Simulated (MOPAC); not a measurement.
# Si2H4ClO2 (SMILES O[SiH][SiH](O)Cl): AM1

What is the adiabatic ionisation energy of Si2H4ClO2 at AM1? 

The results are computed with MOPAC 23.2.5.

14 further runs of the same task are left out: 14 set aside as unsound or not needed.

**1. The molecule**

Si2H4ClO2 has 9 atoms, charge 0, and is taken as a doublet. As SMILES, `O[SiH][SiH](O)Cl`. All atoms were displaced at random from a relaxed shape. The run starts from this shape.

Bond lengths: O1–Si2 1.656 Å, Si2–Si3 2.328 Å, Si3–O4 1.651 Å, Si3–Cl5 2.059 Å, O1–H6 0.948 Å, Si2–H7 1.492 Å, Si3–H8 1.522 Å, O4–H9 0.963 Å. Some angles: O1–Si2–Si3 110.2°, Si2–Si3–O4 111.7°, Si2–Si3–Cl5 105.4°, O4–Si3–Cl5 111.6°, O1–Si2–H7 111.8°, Si3–Si2–H7 111.8°, Si2–O1–H6 117.2°, Si2–Si3–H8 113.2°, O4–Si3–H8 110.0°, Cl5–Si3–H8 104.6°.

**2. A geometry optimisation at AM1**

File run.mop:

```
AM1 DOUBLET CYCLES=300 DISP BONDS GRADIENTS GNORM=0.05 UHF AUX(PRECISION=9) THREADS=1
ClH4O2Si2 optimise
O[SiH][SiH](O)Cl
O     -0.750781     1.204767    -1.839490
Si     0.637853     0.751449    -1.059425
Si     0.177137    -0.908987     0.505800
O     -0.970531    -0.425436     1.590230
Cl     1.974253    -1.302987     1.429584
H     -0.756476     2.056761    -2.254106
H      1.331616     1.918689    -0.442005
H     -0.229447    -2.233355    -0.125629
H     -1.324951    -1.090896     2.189868
```

On the command line:

```console
mopac run.mop
```

run.out:

```text
MOPAC v23.2.5
AM1 CALCULATION RESULTS

 *  AM1        - The AM1 Hamiltonian to be used
 *  DOUBLET    - SPIN STATE DEFINED AS A DOUBLET
 *  UHF        - UNRESTRICTED HARTREE-FOCK CALCULATION
 *  THREADS=1  - MULTI-THREADING NOT USED
 *  CYCLES=    - DO A MAXIMUM OF 300 STEPS
 *  GNORM      - EXIT WHEN GRADIENT NORM DROPS BELOW 0.050
 *  AUX        - OUTPUT AUXILIARY INFORMATION
 *  GRADIENTS  - ALL GRADIENTS TO BE PRINTED
 *  DISP       - PRINT DISPERSION AND HYDROGEN BOND ENERGIES
 *  BONDS      - FINAL BOND-ORDER MATRIX TO BE PRINTED
AM1 DOUBLET CYCLES=300 DISP BONDS GRADIENTS GNORM=0.05 UHF AUX(PRECISION=9) THREADS=1
 ClH4O2Si2 optimise
 O[SiH][SiH](O)Cl
   ATOM   CHEMICAL          X               Y               Z
  NUMBER   SYMBOL      (ANGSTROMS)     (ANGSTROMS)     (ANGSTROMS)

     1       O         -0.75078100  *   1.20476700  *  -1.83949000  *
     2      Si          0.63785300  *   0.75144900  *  -1.05942500  *
     3      Si          0.17713700  *  -0.90898700  *   0.50580000  *
     4       O         -0.97053100  *  -0.42543600  *   1.59023000  *
     5      Cl          1.97425300  *  -1.30298700  *   1.42958400  *
     6       H         -0.75647600  *   2.05676100  *  -2.25410600  *
     7       H          1.33161600  *   1.91868900  *  -0.44200500  *
     8       H         -0.22944700  *  -2.23335500  *  -0.12562900  *
     9       H         -1.32495100  *  -1.09089600  *   2.18986800  *

          CARTESIAN COORDINATES

    NO.       ATOM           X           Y           Z

     1         O         -0.7508      1.2048     -1.8395
     2        Si          0.6379      0.7514     -1.0594
     3        Si          0.1771     -0.9090      0.5058
     4         O         -0.9705     -0.4254      1.5902
     5        Cl          1.9743     -1.3030      1.4296
     6         H         -0.7565      2.0568     -2.2541
     7         H          1.3316      1.9187     -0.4420
     8         H         -0.2294     -2.2334     -0.1256
     9         H         -1.3250     -1.0909      2.1899

           Empirical Formula: H4 O2 Si2 Cl  =     9 atoms

      MOLECULAR POINT GROUP   :   C1

 DOUBLET STATE CALCULATION

          UHF CALCULATION, NO. OF ALPHA ELECTRONS =   16
                           NO. OF BETA  ELECTRONS =   15

          Geometry optimization using EF

          DIAGONAL MATRIX USED AS START HESSIAN

 CYCLE:     1 TIME:   0.004 TIME LEFT:  2.00D  GRAD.:   183.070 HEAT: -131.8064
 CYCLE:     2 TIME:   0.000 TIME LEFT:  2.00D  GRAD.:   170.199 HEAT: -135.8792
 CYCLE:     3 TIME:   0.004 TIME LEFT:  2.00D  GRAD.:    81.400 HEAT: -141.5528
 CYCLE:     4 TIME:   0.000 TIME LEFT:  2.00D  GRAD.:    72.744 HEAT: -142.8532
 CYCLE:     5 TIME:   0.000 TIME LEFT:  2.00D  GRAD.:    19.120 HEAT: -145.0601
 CYCLE:     6 TIME:   0.004 TIME LEFT:  2.00D  GRAD.:    25.294 HEAT: -145.2556
 CYCLE:     7 TIME:   0.000 TIME LEFT:  2.00D  GRAD.:    17.584 HEAT: -145.5652
 CYCLE:     8 TIME:   0.000 TIME LEFT:  2.00D  GRAD.:    15.090 HEAT: -145.9770
 CYCLE:     9 TIME:   0.000 TIME LEFT:  2.00D  GRAD.:    10.292 HEAT: -146.3301
 CYCLE:    10 TIME:   0.004 TIME LEFT:  2.00D  GRAD.:     7.663 HEAT: -146.4782
 CYCLE:    11 TIME:   0.000 TIME LEFT:  2.00D  GRAD.:     6.079 HEAT: -146.5797
 CYCLE:    12 TIME:   0.000 TIME LEFT:  2.00D  GRAD.:     4.509 HEAT: -146.6653
 CYCLE:    13 TIME:   0.000 TIME LEFT:  2.00D  GRAD.:     3.462 HEAT: -146.6975
 CYCLE:    14 TIME:   0.000 TIME LEFT:  2.00D  GRAD.:     2.985 HEAT: -146.7348
 CYCLE:    15 TIME:   0.004 TIME LEFT:  2.00D  GRAD.:     2.701 HEAT: -146.7615
 CYCLE:    16 TIME:   0.000 TIME LEFT:  2.00D  GRAD.:     1.996 HEAT: -146.7808
 CYCLE:    17 TIME:   0.000 TIME LEFT:  2.00D  GRAD.:     1.655 HEAT: -146.7888
 CYCLE:    18 TIME:   0.000 TIME LEFT:  2.00D  GRAD.:     1.695 HEAT: -146.7936
 CYCLE:    19 TIME:   0.004 TIME LEFT:  2.00D  GRAD.:     2.063 HEAT: -146.7993
 CYCLE:    20 TIME:   0.000 TIME LEFT:  2.00D  GRAD.:     3.326 HEAT: -146.8155
 CYCLE:    21 TIME:   0.000 TIME LEFT:  2.00D  GRAD.:     2.688 HEAT: -146.8263
 CYCLE:    22 TIME:   0.000 TIME LEFT:  2.00D  GRAD.:     1.316 HEAT: -146.8380
 CYCLE:    23 TIME:   0.000 TIME LEFT:  2.00D  GRAD.:     0.898 HEAT: -146.8403
 CYCLE:    24 TIME:   0.004 TIME LEFT:  2.00D  GRAD.:     0.724 HEAT: -146.8413
 CYCLE:    25 TIME:   0.000 TIME LEFT:  2.00D  GRAD.:     1.238 HEAT: -146.8466
 CYCLE:    26 TIME:   0.000 TIME LEFT:  2.00D  GRAD.:     0.985 HEAT: -146.8483
 CYCLE:    27 TIME:   0.000 TIME LEFT:  2.00D  GRAD.:     0.709 HEAT: -146.8494
 CYCLE:    28 TIME:   0.004 TIME LEFT:  2.00D  GRAD.:     0.830 HEAT: -146.8502
 CYCLE:    29 TIME:   0.000 TIME LEFT:  2.00D  GRAD.:     1.820 HEAT: -146.8555
 CYCLE:    30 TIME:   0.000 TIME LEFT:  2.00D  GRAD.:     1.383 HEAT: -146.8579
 CYCLE:    31 TIME:   0.000 TIME LEFT:  2.00D  GRAD.:     0.866 HEAT: -146.8599
 CYCLE:    32 TIME:   0.004 TIME LEFT:  2.00D  GRAD.:     0.367 HEAT: -146.8607
 CYCLE:    33 TIME:   0.000 TIME LEFT:  2.00D  GRAD.:     0.328 HEAT: -146.8609
 CYCLE:    34 TIME:   0.000 TIME LEFT:  2.00D  GRAD.:     0.638 HEAT: -146.8618
 CYCLE:    35 TIME:   0.000 TIME LEFT:  2.00D  GRAD.:     0.882 HEAT: -146.8627
 CYCLE:    36 TIME:   0.004 TIME LEFT:  2.00D  GRAD.:     1.452 HEAT: -146.8650
 CYCLE:    37 TIME:   0.000 TIME LEFT:  2.00D  GRAD.:     0.775 HEAT: -146.8651
 CYCLE:    38 TIME:   0.000 TIME LEFT:  2.00D  GRAD.:     0.484 HEAT: -146.8666
 CYCLE:    39 TIME:   0.000 TIME LEFT:  2.00D  GRAD.:     0.409 HEAT: -146.8670
 CYCLE:    40 TIME:   0.004 TIME LEFT:  2.00D  GRAD.:     1.247 HEAT: -146.8666
 CYCLE:    41 TIME:   0.000 TIME LEFT:  2.00D  GRAD.:     0.606 HEAT: -146.8686
 CYCLE:    42 TIME:   0.000 TIME LEFT:  2.00D  GRAD.:     0.596 HEAT: -146.8691
 CYCLE:    43 TIME:   0.000 TIME LEFT:  2.00D  GRAD.:     0.820 HEAT: -146.8710
 CYCLE:    44 TIME:   0.004 TIME LEFT:  2.00D  GRAD.:     0.529 HEAT: -146.8727
 CYCLE:    45 TIME:   0.000 TIME LEFT:  2.00D  GRAD.:     0.537 HEAT: -146.8735
 CYCLE:    46 TIME:   0.000 TIME LEFT:  2.00D  GRAD.:     0.995 HEAT: -146.8767
 CYCLE:    47 TIME:   0.004 TIME LEFT:  2.00D  GRAD.:     0.761 HEAT: -146.8794
 CYCLE:    48 TIME:   0.000 TIME LEFT:  2.00D  GRAD.:     2.101 HEAT: -146.8895
 CYCLE:    49 TIME:   0.004 TIME LEFT:  2.00D  GRAD.:     1.669 HEAT: -146.8924
 CYCLE:    50 TIME:   0.000 TIME LEFT:  2.00D  GRAD.:     1.129 HEAT: -146.8965
 CYCLE:    51 TIME:   0.000 TIME LEFT:  2.00D  GRAD.:     1.085 HEAT: -146.8996
 CYCLE:    52 TIME:   0.004 TIME LEFT:  2.00D  GRAD.:     1.999 HEAT: -146.9031
 CYCLE:    53 TIME:   0.000 TIME LEFT:  2.00D  GRAD.:     0.815 HEAT: -146.9052
 CYCLE:    54 TIME:   0.000 TIME LEFT:  2.00D  GRAD.:     0.539 HEAT: -146.9059
 CYCLE:    55 TIME:   0.000 TIME LEFT:  2.00D  GRAD.:     0.815 HEAT: -146.9066
 CYCLE:    56 TIME:   0.004 TIME LEFT:  2.00D  GRAD.:     0.449 HEAT: -146.9070
 CYCLE:    57 TIME:   0.000 TIME LEFT:  2.00D  GRAD.:     0.331 HEAT: -146.9078
 CYCLE:    58 TIME:   0.000 TIME LEFT:  2.00D  GRAD.:     0.317 HEAT: -146.9085
 CYCLE:    59 TIME:   0.000 TIME LEFT:  2.00D  GRAD.:     0.383 HEAT: -146.9092
 CYCLE:    60 TIME:   0.004 TIME LEFT:  2.00D  GRAD.:     0.319 HEAT: -146.9100
 CYCLE:    61 TIME:   0.000 TIME LEFT:  2.00D  GRAD.:     0.260 HEAT: -146.9101
 CYCLE:    62 TIME:   0.000 TIME LEFT:  2.00D  GRAD.:     1.268 HEAT: -146.9095
 CYCLE:    63 TIME:   0.000 TIME LEFT:  2.00D  GRAD.:     0.432 HEAT: -146.9105
 CYCLE:    64 TIME:   0.004 TIME LEFT:  2.00D  GRAD.:     0.340 HEAT: -146.9107
 CYCLE:    65 TIME:   0.000 TIME LEFT:  2.00D  GRAD.:     0.650 HEAT: -146.9117
 CYCLE:    66 TIME:   0.000 TIME LEFT:  2.00D  GRAD.:     0.320 HEAT: -146.9117
 CYCLE:    67 TIME:   0.000 TIME LEFT:  2.00D  GRAD.:     0.293 HEAT: -146.9120
 CYCLE:    68 TIME:   0.004 TIME LEFT:  2.00D  GRAD.:     0.305 HEAT: -146.9126
 CYCLE:    69 TIME:   0.000 TIME LEFT:  2.00D  GRAD.:     0.193 HEAT: -146.9126
 CYCLE:    70 TIME:   0.000 TIME LEFT:  2.00D  GRAD.:     0.134 HEAT: -146.9127
 CYCLE:    71 TIME:   0.000 TIME LEFT:  2.00D  GRAD.:     0.148 HEAT: -146.9127
 CYCLE:    72 TIME:   0.000 TIME LEFT:  2.00D  GRAD.:     0.142 HEAT: -146.9128
 CYCLE:    73 TIME:   0.004 TIME LEFT:  2.00D  GRAD.:     0.128 HEAT: -146.9128
 CYCLE:    74 TIME:   0.000 TIME LEFT:  2.00D  GRAD.:     0.113 HEAT: -146.9129
 CYCLE:    75 TIME:   0.000 TIME LEFT:  2.00D  GRAD.:     0.107 HEAT: -146.9129
 CYCLE:    76 TIME:   0.000 TIME LEFT:  2.00D  GRAD.:     0.034 HEAT: -146.9129

     GRADIENT =  0.03439 IS LESS THAN CUTOFF =  0.05000

 -------------------------------------------------------------------------------
 AM1 DOUBLET CYCLES=300 DISP BONDS GRADIENTS GNORM=0.05 UHF AUX(PRECISION=9) THREADS=1
 ClH4O2Si2 optimise
 O[SiH][SiH](O)Cl

     GEOMETRY OPTIMISED USING EIGENVECTOR FOLLOWING (EF).
     SCF FIELD WAS ACHIEVED

                              AM1 CALCULATION

          FINAL HEAT OF FORMATION =       -146.91291 KCAL/MOL =    -614.68361 KJ/MOL

          TOTAL ENERGY            =     -28577.04313 KCAL/MOL = ELECTRONIC ENERGY + CORE-CORE REPULSION
          ENERGY OF ATOMS         =      28430.13022 KCAL/MOL
                              SUM =       -146.91291 KCAL/MOL
          DISPERSION ENERGY       =          0.00000 KCAL/MOL
                              SUM =       -146.91291 KCAL/MOL = FINAL HEAT OF FORMATION

          TOTAL ENERGY            =      -1239.21788 EV
          ELECTRONIC ENERGY       =      -3085.31761 EV
          CORE-CORE REPULSION     =       1846.09973 EV
          COSMO AREA              =        149.68 SQUARE ANGSTROMS
          COSMO VOLUME            =        145.51 CUBIC ANGSTROMS

          GRADIENT NORM           =          0.03439          =       0.01146 PER ATOM
          IONIZATION POTENTIAL    =          8.783439 EV
          ALPHA SOMO LUMO (EV)    =         -8.783 -1.598
          BETA  SOMO LUMO (EV)    =        -10.289 -1.230
          NO. OF ALPHA ELECTRONS  =         16
          NO. OF BETA  ELECTRONS  =         15
          MOLECULAR WEIGHT        =        127.6544         POINT GROUP:  C1

          MOLECULAR DIMENSIONS (Angstroms)

            Atom       Atom       Distance
            H     9    H     6     5.99458
            H     7    H     8     3.63021
           Cl     5    H     6     3.19871

          SCF CALCULATIONS        =         79

          WALL-CLOCK TIME         =      0.086 SECONDS
          COMPUTATION TIME        =      0.079 SECONDS

       FINAL  POINT  AND  DERIVATIVES

   PARAMETER     ATOM    TYPE            VALUE        GRADIENT
      1          1  O    CARTESIAN X    -0.632947     -0.000953  KCAL/ANGSTROM
      2          1  O    CARTESIAN Y     1.158046      0.004417  KCAL/ANGSTROM
      3          1  O    CARTESIAN Z    -2.263329     -0.000173  KCAL/ANGSTROM
      4          2 Si    CARTESIAN X     0.544501     -0.005228  KCAL/ANGSTROM
      5          2 Si    CARTESIAN Y     0.960894     -0.019237  KCAL/ANGSTROM
      6          2 Si    CARTESIAN Z    -0.978361      0.004083  KCAL/ANGSTROM
      7          3 Si    CARTESIAN X     0.172005     -0.007037  KCAL/ANGSTROM
      8          3 Si    CARTESIAN Y    -0.912975     -0.005934  KCAL/ANGSTROM
      9          3 Si    CARTESIAN Z     0.568479     -0.000482  KCAL/ANGSTROM
     10          4  O    CARTESIAN X    -0.922060      0.006147  KCAL/ANGSTROM
     11          4  O    CARTESIAN Y    -0.483784      0.013726  KCAL/ANGSTROM
     12          4  O    CARTESIAN Z     1.890965     -0.004041  KCAL/ANGSTROM
     13          5 Cl    CARTESIAN X     1.990534     -0.002413  KCAL/ANGSTROM
     14          5 Cl    CARTESIAN Y    -1.467758     -0.003439  KCAL/ANGSTROM
     15          5 Cl    CARTESIAN Z     1.401744     -0.006677  KCAL/ANGSTROM
     16          6  H    CARTESIAN X    -0.674743     -0.000801  KCAL/ANGSTROM
     17          6  H    CARTESIAN Y     2.053324      0.002852  KCAL/ANGSTROM
     18          6  H    CARTESIAN Z    -2.584553     -0.001678  KCAL/ANGSTROM
     19          7  H    CARTESIAN X     1.006954      0.000675  KCAL/ANGSTROM
     20          7  H    CARTESIAN Y     2.194849      0.011049  KCAL/ANGSTROM
     21          7  H    CARTESIAN Z    -0.356948     -0.002770  KCAL/ANGSTROM
     22          8  H    CARTESIAN X    -0.343732      0.006025  KCAL/ANGSTROM
     23          8  H    CARTESIAN Y    -2.049509     -0.002918  KCAL/ANGSTROM
     24          8  H    CARTESIAN Z    -0.192070     -0.000822  KCAL/ANGSTROM
     25          9  H    CARTESIAN X    -1.207022      0.003586  KCAL/ANGSTROM
     26          9  H    CARTESIAN Y    -1.236173     -0.000515  KCAL/ANGSTROM
     27          9  H    CARTESIAN Z     2.398500      0.012560  KCAL/ANGSTROM

   ATOM   CHEMICAL          X               Y               Z
  NUMBER   SYMBOL      (ANGSTROMS)     (ANGSTROMS)     (ANGSTROMS)

     1       O         -0.63294669  *   1.15804610  *  -2.26332916  *
     2      Si          0.54450100  *   0.96089398  *  -0.97836121  *
     3      Si          0.17200473  *  -0.91297535  *   0.56847920  *
     4       O         -0.92206002  *  -0.48378378  *   1.89096525  *
     5      Cl          1.99053443  *  -1.46775787  *   1.40174429  *
     6       H         -0.67474253  *   2.05332411  *  -2.58455340  *
     7       H          1.00695378  *   2.19484939  *  -0.35694801  *
     8       H         -0.34373171  *  -2.04950877  *  -0.19206978  *
     9       H         -1.20702171  *  -1.23617330  *   2.39849996  *

                             CARTESIAN COORDINATES

   1    O       -0.632946688     1.158046103    -2.263329164
   2   Si        0.544501001     0.960893980    -0.978361210
   3   Si        0.172004733    -0.912975351     0.568479204
   4    O       -0.922060025    -0.483783783     1.890965254
   5   Cl        1.990534435    -1.467757872     1.401744289
   6    H       -0.674742534     2.053324105    -2.584553400
   7    H        1.006953783     2.194849392    -0.356948006
   8    H       -0.343731708    -2.049508771    -0.192069776
   9    H       -1.207021714    -1.236173301     2.398499961

           Empirical Formula: H4 O2 Si2 Cl  =     9 atoms

      MOLECULAR POINT GROUP   :   C1

          ALPHA EIGENVALUES
 -36.74638 -36.23296 -35.99528 -18.42332 -18.19260 -16.61538 -15.62482 -14.81167
 -14.11666 -13.92682 -13.23595 -12.60751 -12.32015 -11.75222 -10.69714  -8.78344
  -1.59842  -0.42238   0.66553   0.86413   1.27474   1.33276   5.28997   5.47241

           BETA EIGENVALUES
 -36.75703 -36.07823 -35.94988 -18.35144 -18.13508 -16.64020 -15.30765 -14.81544
 -14.09188 -13.43146 -12.94740 -12.58520 -12.31353 -11.70843 -10.28938  -1.23034
  -1.11852  -0.42630   0.77007   1.18702   1.29853   1.64307   5.36450   5.47214

              NET ATOMIC CHARGES AND DIPOLE CONTRIBUTIONS

  ATOM NO.   TYPE          CHARGE      No. of ELECS.   s-Pop       p-Pop
    1          O          -0.511476        6.5115     1.85650     4.65497
    2         Si           0.472140        3.5279     0.98233     2.54553
    3         Si           0.820063        3.1799     0.88992     2.29002
    4          O          -0.557179        6.5572     1.85908     4.69810
    5         Cl          -0.323052        7.3231     1.98018     5.34287
    6          H           0.224730        0.7753     0.77527
    7          H          -0.157872        1.1579     1.15787
    8          H          -0.192492        1.1925     1.19249
    9          H           0.225138        0.7749     0.77486
 DIPOLE           X         Y         Z       TOTAL
 POINT-CHG.     0.367     0.420    -1.403     1.510
 HYBRID        -0.984     0.382     0.468     1.155
 SUM           -0.617     0.802    -0.934     1.377

          ATOMIC ORBITAL ELECTRON POPULATIONS

     Atom    s        px        py        pz
    1  O   1.85650   1.69514   1.34780   1.61203
    2 Si   0.98233   0.82142   0.94847   0.77564
    3 Si   0.88992   0.63034   0.89433   0.76535
    4  O   1.85908   1.71873   1.43773   1.54163
    5 Cl   1.98018   1.55142   1.92661   1.86484
    6  H   0.77527
    7  H   1.15787
    8  H   1.19249
    9  H   0.77486

                    (SZ)    =    0.500000
                    (S**2)  =    0.788892

          ATOMIC ORBITAL SPIN POPULATIONS

    Atom   Total    s     px     py     pz
         Atomic
    1  O  0.0511  0.003  0.034  0.001  0.013
    2 Si  1.1406  0.243  0.480  0.204  0.214
    3 Si -0.1419 -0.036 -0.009 -0.060 -0.037
    4  O  0.0099  0.001  0.002  0.001  0.007
    5 Cl -0.0063 -0.000  0.006 -0.008 -0.004
    6  H  0.0031  0.003
    7  H -0.0600 -0.060
    8  H  0.0045  0.005
    9  H -0.0009 -0.001

          BONDING CONTRIBUTION OF EACH ALPHA M.O.

  0.0736  0.3689  0.3735  0.8871  0.9019  0.7615  0.7287  0.6128  0.5018  0.1256
  0.4121  0.4617  0.1684  0.3594  0.6038  0.2428 -1.0432 -0.8959 -0.8751 -0.8732
 -1.0059 -1.0020 -0.9463 -0.9421

          BONDING CONTRIBUTION OF EACH BETA  M.O.

  0.0696  0.3827  0.3758  0.8970  0.9041  0.7679  0.7191  0.6134  0.4953  0.4677
  0.2612  0.5374  0.1635  0.3750  0.7578 -0.8310 -0.5692 -0.8462 -0.8823 -0.8833
 -0.9300 -0.9654 -0.9363 -0.9441

            (VALENCIES)   BOND ORDERS

     1  O     (1.999)     2 Si 0.975     6  H 0.949     3 Si 0.013     7  H 0.012

     2 Si     (3.765)     1  O 0.975     7  H 0.966     3 Si 0.908     5 Cl 0.024     9  H 0.012

     3 Si     (3.698)     8  H 0.940     4  O 0.932     2 Si 0.908     5 Cl 0.902     1  O 0.013

     4  O     (1.925)     9  H 0.947     3 Si 0.932     5 Cl 0.053     8  H 0.019

     5 Cl     (0.985)     3 Si 0.902     4  O 0.053     2 Si 0.024     8  H 0.016

     6  H     (0.949)     1  O 0.949

     7  H     (0.975)     2 Si 0.966     1  O 0.012

     8  H     (0.963)     3 Si 0.940     4  O 0.019     5 Cl 0.016

     9  H     (0.949)     4  O 0.947     2 Si 0.012

 *                    *
 * JOB ENDED NORMALLY *
 *                    *

 TOTAL JOB TIME:             0.09 SECONDS

 == MOPAC DONE ==
```

Wall time 0.12 s (1 thread of Intel Xeon 6975P-C (Granite Rapids), shared host).

The path in brief:

| step | energy from the first frame kept (eV) | largest force (eV/Å) |
| --- | --- | --- |
| 0 | 0.0000 | 4.3605 |
| 4 | -0.5747 | 0.5296 |
| 8 | -0.6298 | 0.1903 |
| 12 | -0.6457 | 0.0953 |
| 16 | -0.6497 | 0.0371 |
| 20 | -0.6513 | 0.0569 |
| 24 | -0.6522 | 0.0306 |
| 28 | -0.6526 | 0.0401 |
| 32 | -0.6528 | 0.0097 |
| 36 | -0.6530 | 0.0221 |
| 40 | -0.6532 | 0.0160 |
| 44 | -0.6534 | 0.0144 |
| 48 | -0.6542 | 0.0307 |
| 52 | -0.6547 | 0.0206 |
| 56 | -0.6549 | 0.0064 |
| 60 | -0.6550 | 0.0066 |
| 64 | -0.6550 | 0.0192 |
| 68 | -0.6551 | 0.0042 |
| 72 | -0.6551 | 0.0030 |
| 75 | -0.6551 | 0.0009 |

After the run. Bond lengths: O1–Si2 1.754 Å, Si2–Si3 2.458 Å, Si3–O4 1.769 Å, Si3–Cl5 2.076 Å, O1–H6 0.952 Å, Si2–H7 1.457 Å, Si3–H8 1.462 Å, O4–H9 0.951 Å. Some angles: O1–Si2–Si3 116.4°, Si2–Si3–O4 112.3°, Si2–Si3–Cl5 108.9°, O4–Si3–Cl5 107.8°, O1–Si2–H7 115.5°, Si3–Si2–H7 115.2°, Si2–O1–H6 112.5°, Si2–Si3–H8 108.6°, O4–Si3–H8 111.1°, Cl5–Si3–H8 108.1°.

(Continued in part 2 of 2.)
